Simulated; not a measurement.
**Exchange and kinetic functionals tested on atomic densities: S⁴⁺, Ca, In²⁺, Ac²⁺, Mt⁴⁺, Ra**

The task here is to estimate one member of a computed series from the others.

Program: a radial shooting solver on a logarithmic mesh, Libxc functionals. Level of theory: non-relativistic Kohn-Sham, exchange-only PBE, spin-polarised, spherical densities, point nucleus; open shells are filled with parallel spins first. These are calculated values, not measurements, unless marked.

### Starting point

- species: S⁴⁺ ([Ne] 3s2), Ca ([Ar] 4s2), In²⁺ ([Kr] 4d10 5s1), Ac²⁺ ([Rn] 7s1), Mt⁴⁺ ([Rn] 5f14 6d5), Ra ([Rn] 7s2)

The first run:

Settings of this run:

```text
Z 16
configuration [Ne] 3s2
relativity non-relativistic
functional pbe,
spin polarised
nucleus point
```

Steps of the session up to this table: S⁴⁺, [Ne] 3s2.

One of the session's tables, all rows but one given; the rest of the session is left out.

It belongs to the step «S⁴⁺, [Ne] 3s2». Sizes of the orbitals, from the radial functions (bohr):

```
level     <r>  outermost maximum (interpolated)  90 % within  nodes
   1s       ?                                 ?            ?      ?
   2s  0.4795                             0.389        0.751      1
   2p  0.4405                             0.325        0.733      0
   3s   1.475                              1.31         2.18      2
```

Q: Estimate the row for 1s from the others.

**Answer.** <r>: 0.09728; outermost maximum (interpolated): 0.0637; 90 % within: 0.174; nodes: 0. In the column «<r>» it is the lowest.

Run times: 6 timed runs behind this took 0.1 to 0.31 s of wall time each (median 0.23 s), on one thread (processor not recorded).
